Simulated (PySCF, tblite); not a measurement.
# C₅H₁₄GeSi: geometry, infrared bands and NMR shifts

Wanted: the infrared bands and NMR shifts of C₅H₁₄GeSi (`C=C[SiH2][C@H]([GeH3])CC`), by calculation.

Programs: tblite 0.8.0 and PySCF 2.14.0, with density-fitted response routines of our own. Each step states its level of theory. These are calculated values for one molecule in the gas phase, unless marked as measured. Atoms count from 0, in the outputs and in this text.

**1. The molecule as given**

21 atoms, charge 0, multiplicity 1; geometry from: force field or distance geometry start.

Bonds of the start (Å): C0–C1 1.33, C1–Si2 1.82, Si2–C3 1.88, C3–Ge4 1.95, C3–C5 1.50, C5–C6 1.52, C0–H7 1.08, C0–H8 1.09, C1–H9 1.10, Si2–H10 1.49, Si2–H11 1.46, C3–H12 1.10, Ge4–H13 1.56, Ge4–H14 1.55, Ge4–H15 1.54, C5–H16 1.11, C5–H17 1.12, C6–H18 1.11, C6–H19 1.11, C6–H20 1.10.

**2. Optimising the geometry with GFN2-xTB**

The job: settings as JSON, then the geometry in Å.

```
{"job": {"kind": "relax", "xc": "GFN2-xTB", "basis": "xTB"}, "charge": 0, "multiplicity": 1}
C      2.966800    -1.493600    -0.601800
C      2.352700    -0.815500     0.367700
Si     1.455800     0.746400     0.140200
C     -0.372700     0.514800    -0.229000
Ge    -1.270700     2.061900     0.548200
C     -0.913900    -0.783100     0.301000
C     -2.393500    -0.953100    -0.004600
H      2.971900    -1.167000    -1.630400
H      3.480200    -2.422900    -0.345300
H      2.401500    -1.222500     1.387700
H      1.478400     1.509900     1.416000
H      2.098000     1.621400    -0.842000
H     -0.521100     0.577600    -1.321700
H     -0.986300     3.249300    -0.430700
H     -0.596700     2.376200     1.909400
H     -2.796300     1.857400     0.678600
H     -0.731800    -0.933100     1.384800
H     -0.414900    -1.609700    -0.261800
H     -2.631100    -2.035300     0.117000
H     -2.547800    -0.721300    -1.080700
H     -3.037600    -0.340900     0.651700
```

The run is started by

```sh
> OMP_NUM_THREADS=1 python probes_run.py task.json out
```

This one command runs all jobs of the session in turn.

The program printed:

```text
step      E/eV     max force
  0    -582.80475    1.829
  1    -582.94278    0.839
  2    -583.00835    0.744
  3    -583.05900    0.568
  4    -583.09480    0.438
  5    -583.11691    0.322
  6    -583.13268    0.302
  7    -583.14681    0.245
  8    -583.15847    0.287
  9    -583.16681    0.263
 10    -583.17211    0.167
 11    -583.17633    0.208
 12    -583.18050    0.190
 13    -583.18395    0.129
 14    -583.18629    0.108
 15    -583.18808    0.098
 16    -583.19008    0.125
 17    -583.19247    0.136
 18    -583.19488    0.129
 19    -583.19710    0.096
 20    -583.19941    0.138
 21    -583.20198    0.166
 22    -583.20431    0.117
 23    -583.20590    0.079
 24    -583.20703    0.067
 25    -583.20827    0.113
 26    -583.20988    0.136
 27    -583.21166    0.114
 28    -583.21330    0.103
 29    -583.21481    0.108
 30    -583.21656    0.105
 31    -583.21873    0.138
 32    -583.22082    0.125
 33    -583.22240    0.079
 34    -583.22366    0.078
 35    -583.22494    0.086
 36    -583.22647    0.103
 37    -583.22823    0.097
 38    -583.23007    0.107
 39    -583.23200    0.106
 40    -583.23421    0.127
 41    -583.23673    0.130
 42    -583.23963    0.135
 43    -583.24305    0.126
 44    -583.24662    0.162
 45    -583.24980    0.151
 46    -583.25179    0.113
 47    -583.25296    0.110
 48    -583.25447    0.066
 49    -583.25540    0.064
 50    -583.25602    0.055
 51    -583.25662    0.054
 52    -583.25703    0.043
 53    -583.25745    0.045
 54    -583.25794    0.044
 55    -583.25852    0.057
 56    -583.25910    0.056
 57    -583.25957    0.040
 58    -583.25997    0.039
 59    -583.26039    0.047
 60    -583.26091    0.047
 61    -583.26161    0.065
 62    -583.26246    0.071
 63    -583.26336    0.078
 64    -583.26427    0.078
 65    -583.26521    0.069
 66    -583.26619    0.053
 67    -583.26662    0.045
 68    -583.26719    0.052
 69    -583.26769    0.047
 70    -583.26838    0.075
 71    -583.26911    0.080
 72    -583.26982    0.056
 73    -583.27035    0.056
 74    -583.27073    0.045
 75    -583.27107    0.054
 76    -583.27145    0.049
 77    -583.27182    0.042
 78    -583.27213    0.040
 79    -583.27236    0.047
 80    -583.27257    0.046
 81    -583.27282    0.050
 82    -583.27314    0.027
 83    -583.27337    0.027
 84    -583.27351    0.025
 85    -583.27371    0.031
 86    -583.27393    0.033
 87    -583.27418    0.037
 88    -583.27442    0.039
 89    -583.27469    0.036
 90    -583.27502    0.041
 91    -583.27544    0.042
 92    -583.27584    0.039
 93    -583.27615    0.039
 94    -583.27639    0.035
 95    -583.27662    0.037
 96    -583.27685    0.031
 97    -583.27707    0.035
 98    -583.27727    0.036
 99    -583.27747    0.031
100    -583.27766    0.026
101    -583.27781    0.023
102    -583.27794    0.024
103    -583.27808    0.029
104    -583.27830    0.033
105    -583.27854    0.036
106    -583.27887    0.043
107    -583.27928    0.053
108    -583.27977    0.060
109    -583.28028    0.060
110    -583.28070    0.036
111    -583.28095    0.035
112    -583.28111    0.035
113    -583.28135    0.042
114    -583.28165    0.046
115    -583.28199    0.038
116    -583.28227    0.041
117    -583.28248    0.031
118    -583.28266    0.028
119    -583.28285    0.025
120    -583.28305    0.029
121    -583.28327    0.034
122    -583.28350    0.031
123    -583.28368    0.024
124    -583.28379    0.019
125    -583.28386    0.017
126    -583.28393    0.017
127    -583.28402    0.020
128    -583.28413    0.025
129    -583.28426    0.023
130    -583.28442    0.030
131    -583.28462    0.028
132    -583.28482    0.033
133    -583.28501    0.027
134    -583.28518    0.029
135    -583.28536    0.035
136    -583.28555    0.033
137    -583.28573    0.030
138    -583.28587    0.020
139    -583.28597    0.024
140    -583.28606    0.030
141    -583.28616    0.030
142    -583.28627    0.024
143    -583.28638    0.022
144    -583.28645    0.022
145    -583.28655    0.033
146    -583.28665    0.040
147    -583.28676    0.033
148    -583.28686    0.017
149    -583.28694    0.018
150    -583.28701    0.021
151    -583.28707    0.020
152    -583.28713    0.017
153    -583.28718    0.013
154    -583.28722    0.014
155    -583.28726    0.014
156    -583.28729    0.014
157    -583.28732    0.012
158    -583.28734    0.012
159    -583.28737    0.015
160    -583.28740    0.013
161    -583.28744    0.011
162    -583.28748    0.011
163    -583.28752    0.014
164    -583.28756    0.016
165    -583.28761    0.014
166    -583.28767    0.017
167    -583.28774    0.021
168    -583.28781    0.023
169    -583.28788    0.018
170    -583.28796    0.021
171    -583.28804    0.023
172    -583.28813    0.023
173    -583.28822    0.022
174    -583.28830    0.018
175    -583.28837    0.016
176    -583.28843    0.016
177    -583.28849    0.017
178    -583.28854    0.016
179    -583.28859    0.014
180    -583.28865    0.013
181    -583.28868    0.010
182    -583.28870    0.007
```

Step by step: (not every step is listed)

```csv
step,energy from step 0 (eV),largest force (eV/Å)
0,0.0000,1.8294
1,-0.1380,0.8392
2,-0.2036,0.7441
3,-0.2542,0.5678
4,-0.2900,0.4376
5,-0.3122,0.3216
6,-0.3279,0.3017
7,-0.3421,0.2448
8,-0.3537,0.2875
24,-0.4023,0.0667
40,-0.4295,0.1273
56,-0.4543,0.0563
72,-0.4651,0.0564
88,-0.4697,0.0393
104,-0.4735,0.0328
120,-0.4783,0.0290
136,-0.4808,0.0329
152,-0.4824,0.0171
168,-0.4831,0.0234
177,-0.4837,0.0171
178,-0.4838,0.0159
179,-0.4838,0.0137
180,-0.4839,0.0135
181,-0.4839,0.0103
182,-0.4839,0.0070
```

Distances of close pairs at the start and the end, largest changes first:

```csv
bond,before (Å),after (Å),change (Å)
C1–Si2,1.815,1.884,+0.068
Ge4–H13,1.565,1.497,-0.067
Ge4–H14,1.551,1.498,-0.053
Ge4–H15,1.545,1.503,-0.042
Si2–C3,1.880,1.911,+0.031
C3–Ge4,1.950,1.980,+0.029
C6–H18,1.115,1.088,-0.026
C3–C5,1.503,1.527,+0.025
```

The final coordinates are the input of the step that follows.

**3. Harmonic vibrations with GFN2-xTB**

The job: settings as JSON, then the geometry in Å.

```
{"job": {"kind": "ir", "xc": "GFN2-xTB", "basis": "xTB"}, "charge": 0, "multiplicity": 1}
C      3.162492    -1.272570    -0.933586
C      2.385831    -0.992941     0.100494
Si     1.483319     0.641129     0.352098
C     -0.357277     0.420705    -0.111025
Ge    -1.308534     2.122377     0.233100
C     -0.983179    -0.769469     0.613249
C     -2.441519    -0.989084     0.235188
H      3.337556    -0.553541    -1.717459
H      3.662801    -2.222585    -1.049439
H      2.255961    -1.754905     0.860263
H      1.592433     1.025335     1.767281
H      2.073511     1.678794    -0.502184
H     -0.411707     0.235828    -1.188639
H     -0.498394     3.299190    -0.215521
H     -1.584466     2.316781     1.692422
H     -2.629152     2.243214    -0.473941
H     -0.913890    -0.612389     1.693543
H     -0.414070    -1.673677     0.376208
H     -2.831790    -1.885583     0.713027
H     -2.542770    -1.100646    -0.843208
H     -3.046078    -0.139020     0.552361
```

The program printed:

```text
mode    cm-1     km/mol
  1      26.8      0.04
  2      35.2      0.04
  3      88.9      0.05
  4     102.6      0.10
  5     118.3      0.26
  6     160.1      0.66
  7     182.2      0.24
  8     224.5      0.67
  9     273.9      1.48
 10     286.8      1.05
 11     354.2      4.29
 12     449.9     26.93
 13     480.3      8.72
 14     486.6     28.36
 15     506.4     99.94
 16     581.2     77.19
 17     609.2     39.86
 18     692.1    129.21
 19     721.6    178.60
 20     762.5     99.21
 21     783.8    568.51
 22     801.8    214.92
 23     834.8     39.99
 24     861.8    102.94
 25     882.4    113.57
 26     920.0     18.30
 27     953.1      4.83
 28    1007.0      6.35
 29    1032.3     14.69
 30    1042.5     13.05
 31    1068.9     23.63
 32    1115.5     22.01
 33    1116.9     27.14
 34    1233.3      1.95
 35    1276.3      0.69
 36    1284.7      0.11
 37    1345.4      4.62
 38    1408.6      2.87
 39    1421.2      1.66
 40    1491.2      1.46
 41    1497.7      3.49
 42    1498.6      0.93
 43    1671.3     16.02
 44    1942.2    219.81
 45    2029.1    459.36
 46    2055.0    424.61
 47    2196.5    355.43
 48    2216.2    311.19
 49    2907.0     40.12
 50    2937.6     53.75
 51    2955.0     35.93
 52    2995.8     53.76
 53    3017.7     39.93
 54    3024.4     32.81
 55    3025.4     48.56
 56    3070.5     48.85
 57    3100.9     45.81
```

Which atoms move in the most intense modes:

```csv
cm⁻¹,km/mol,atoms
722,178.6,"H10 30 %, Si2 16 %, H11 16 %, C3 13 %"
784,568.5,"C3 18 %, H14 16 %, H13 15 %, H15 13 %"
802,214.9,"C3 23 %, H14 16 %, H13 13 %, Si2 13 %"
1942,219.8,"H15 56 %, H14 23 %, H13 20 %"
2029,459.4,"H15 43 %, H14 29 %, H13 27 %"
2055,424.6,"H13 51 %, H14 47 %"
2196,355.4,H10 96 %
2216,311.2,H11 96 %
```

**4. Shielding tensors: PBE0/pcSseg-1**

The job, as its differences from that of step 3:

```diff
@@ -1,2 +1,2 @@
-{"job": {"kind": "ir", "xc": "GFN2-xTB", "basis": "xTB"}, "charge": 0, "multiplicity": 1}
+{"job": {"kind": "nmr", "xc": "PBE0", "basis": "pcSseg-1"}, "charge": 0, "multiplicity": 1}
 C      3.162492    -1.272570    -0.933586
```

Level: GIAO PBE0/pcSseg-1 NMR shielding, non-relativistic, gas phase.

The program printed:

```text
coarse grid: 74336 points
cycle   1  E = -2564.4445975788  dE = -2.799e-01  |g| = 9.333e-01  |ddm| = 4.061e+00
cycle   2  E = -2564.4062503131  dE =  3.835e-02  |g| = 9.684e-01  |ddm| = 1.090e+00
cycle   3  E = -2564.5282061337  dE = -1.220e-01  |g| = 1.178e-01  |ddm| = 7.357e-01
cycle   4  E = -2564.5307814210  dE = -2.575e-03  |g| = 5.950e-02  |ddm| = 1.633e-01
cycle   5  E = -2564.5316553580  dE = -8.739e-04  |g| = 9.588e-03  |ddm| = 5.764e-02
cycle   6  E = -2564.5316766913  dE = -2.133e-05  |g| = 3.796e-03  |ddm| = 1.095e-02
cycle   7  E = -2564.5316801632  dE = -3.472e-06  |g| = 8.233e-04  |ddm| = 3.650e-03
final grid: 156216 points
cycle   8  E = -2564.5316244030  dE =  4.239e-08  |g| = 1.104e-03  |ddm| = 2.935e-03
cycle   9  E = -2564.5316239971  dE =  4.059e-07  |g| = 1.696e-03  |ddm| = 2.470e-03
cycle  10  E = -2564.5316247114  dE = -7.143e-07  |g| = 1.651e-04  |ddm| = 1.398e-03
cycle  11  E = -2564.5316247186  dE = -7.220e-09  |g| = 3.323e-05  |ddm| = 1.768e-04
cycle  12  E = -2564.5316247188  dE = -2.210e-10  |g| = 5.601e-06  |ddm| = 3.487e-05
converged SCF energy = -2564.5316247188

GIAO shielding tensors (ppm)
atom      isotropic    diamagn.    paramagn.     s11        s22        s33       span
  0 C       43.585     252.974    -209.389    -81.110     49.229    162.636    243.745
  1 C       45.065     262.276    -217.211    -79.000     32.290    181.905    260.905
  2 Si     386.137     882.342    -496.205    350.161    386.797    421.454     71.292
  3 C      172.902     255.986     -83.084    163.203    167.402    188.101     24.898
  4 Ge    1571.624    2756.508   -1184.884   1475.064   1534.502   1705.307    230.243
  5 C      161.171     248.697     -87.525    154.883    158.567    170.065     15.182
  6 C      165.780     247.903     -82.123    152.675    160.659    184.006     31.330
  7 H       25.496      31.505      -6.009     21.491     24.719     30.277      8.787
  8 H       25.241      28.337      -3.096     21.902     24.589     29.232      7.330
  9 H       25.018      32.381      -7.362     21.757     24.549     28.748      6.991
 10 H       27.364      30.604      -3.240     23.761     26.687     31.644      7.883
 11 H       27.364      31.353      -3.988     23.110     26.527     32.456      9.346
 12 H       31.205      35.450      -4.245     28.090     28.705     36.819      8.729
 13 H       28.306      30.005      -1.699     21.206     23.655     40.057     18.851
 14 H       28.409      30.359      -1.950     22.139     23.311     39.777     17.638
 15 H       27.814      29.961      -2.147     20.690     23.265     39.485     18.795
 16 H       30.353      33.309      -2.956     26.133     29.411     35.515      9.382
 17 H       29.794      34.034      -4.240     22.731     30.555     36.094     13.363
 18 H       30.346      28.846       1.500     25.406     27.233     38.399     12.993
 19 H       30.862      30.934      -0.072     27.046     28.768     36.771      9.725
 20 H       30.444      30.607      -0.163     24.882     31.723     34.728      9.846
```

It took 48 s on 1 thread of Arm Neoverse V2, shared host; peak memory 0.94 GiB.

Shifts follow as δ = σ(reference) − σ, with reference shieldings (ppm) from runs at the same level and on the same kind of geometry: 1H TMS 31.72, 13C TMS 186.9, 29Si TMS 349.2, 73Ge GeMe4 1331. The references are single molecules in the gas phase. Atoms listed in one row are averaged.

```csv
atoms,environment,σ (ppm),δ (ppm)
C0,terminal =CH2 carbon,43.6,143.3
C1,alkene CH,45.1,141.9
C5,sp3 CH2,161.2,25.8
C6,methyl carbon,165.8,21.1
C3,sp3 CH bonded to Ge and Si,172.9,14.0
H9,hydrogen on an alkene CH,25.02,6.70
H8,hydrogen on a terminal =CH2 carbon,25.24,6.48
H7,hydrogen on a terminal =CH2 carbon,25.50,6.22
H10,hydrogen on a silicon bonded to 2 C,27.36,4.35
H11,hydrogen on a silicon bonded to 2 C,27.36,4.35
"H13, H14, H15",hydrogen on a germanium bonded to C,28.18,3.54
H17,hydrogen on an sp3 CH2,29.79,1.92
H16,hydrogen on an sp3 CH2,30.35,1.36
"H18, H19, H20",hydrogen on a methyl carbon,30.55,1.17
H12,hydrogen on an sp3 CH bonded to Ge and Si,31.20,0.51
Si2,"silicon bonded to 2 C, 2 H",386.1,-37.0
Ge4,"germanium bonded to C, 3 H",1572,-241
```

Charges from the same density, by scheme (e):

```csv
atoms,Mulliken,IAO,Hirshfeld,ESP fit
C0,-0.15,-0.28,-0.08,-0.37
C1,-0.49,-0.42,-0.14,-0.18
Si2,0.73,0.75,0.32,0.27
C3,-0.80,-0.60,-0.18,-0.28
Ge4,0.21,0.45,0.29,0.20
C5,-0.23,-0.24,-0.07,0.17
C6,-0.25,-0.41,-0.12,-0.34
```

Mayer bond orders: C0–C1 2.00, C1–Si2 0.88, Si2–C3 0.86, C3–Ge4 0.91, C3–C5 1.00, C5–C6 1.06.

**5. Summary of results**

| quantity | value |
| --- | --- |
| strongest single infrared mode (GFN2-xTB) | 784 cm⁻¹, 569 km/mol |
| zero-point energy (GFN2-xTB) | 101.7 kcal/mol |
| 13C shifts against TMS (PBE0/pcSseg-1) | 143.3, 141.9, 25.8, 21.1, 14.0 ppm |
| 1H shifts against TMS (PBE0/pcSseg-1, means over atoms taken as alike) | 6.70, 6.48, 6.22, 4.35, 4.35, 3.54, 1.92, 1.36, 1.17, 0.51 ppm |
| 29Si shifts against TMS (PBE0/pcSseg-1) | -37.0 ppm |
| 73Ge shifts against GeMe4 (PBE0/pcSseg-1) | -241 ppm |

**Reading.** The optimisation took 182 steps and gained 0.484 eV; among the close pairs (by a distance rule), C1–Si2 changed most, from 1.815 to 1.884 Å. No mode is imaginary among the 57: a minimum at this level. The strongest single mode, at 784 cm⁻¹, has its largest shares on C3, H14, H13 and H15 (the list is cut at 4 atoms). GFN2-xTB is a fitted tight-binding method: band positions and strengths are rough. Its intensities can rank the bands wrongly. C0 (terminal =CH2 carbon) lies farthest downfield among carbon, at 143.3 ppm; as expected for a trigonal carbon in a double bond. The most deshielded hydrogen is H9 (hydrogen on an alkene CH), at 6.70 ppm: attached to an sp2 carbon and in the plane of the double bond. At PBE0/pcSseg-1: The widest tensor belongs to C1: span 261 ppm, with a paramagnetic part of -217 ppm. Spin-orbit coupling is left out, which matters for shieldings and couplings at and beside the heavy atoms.
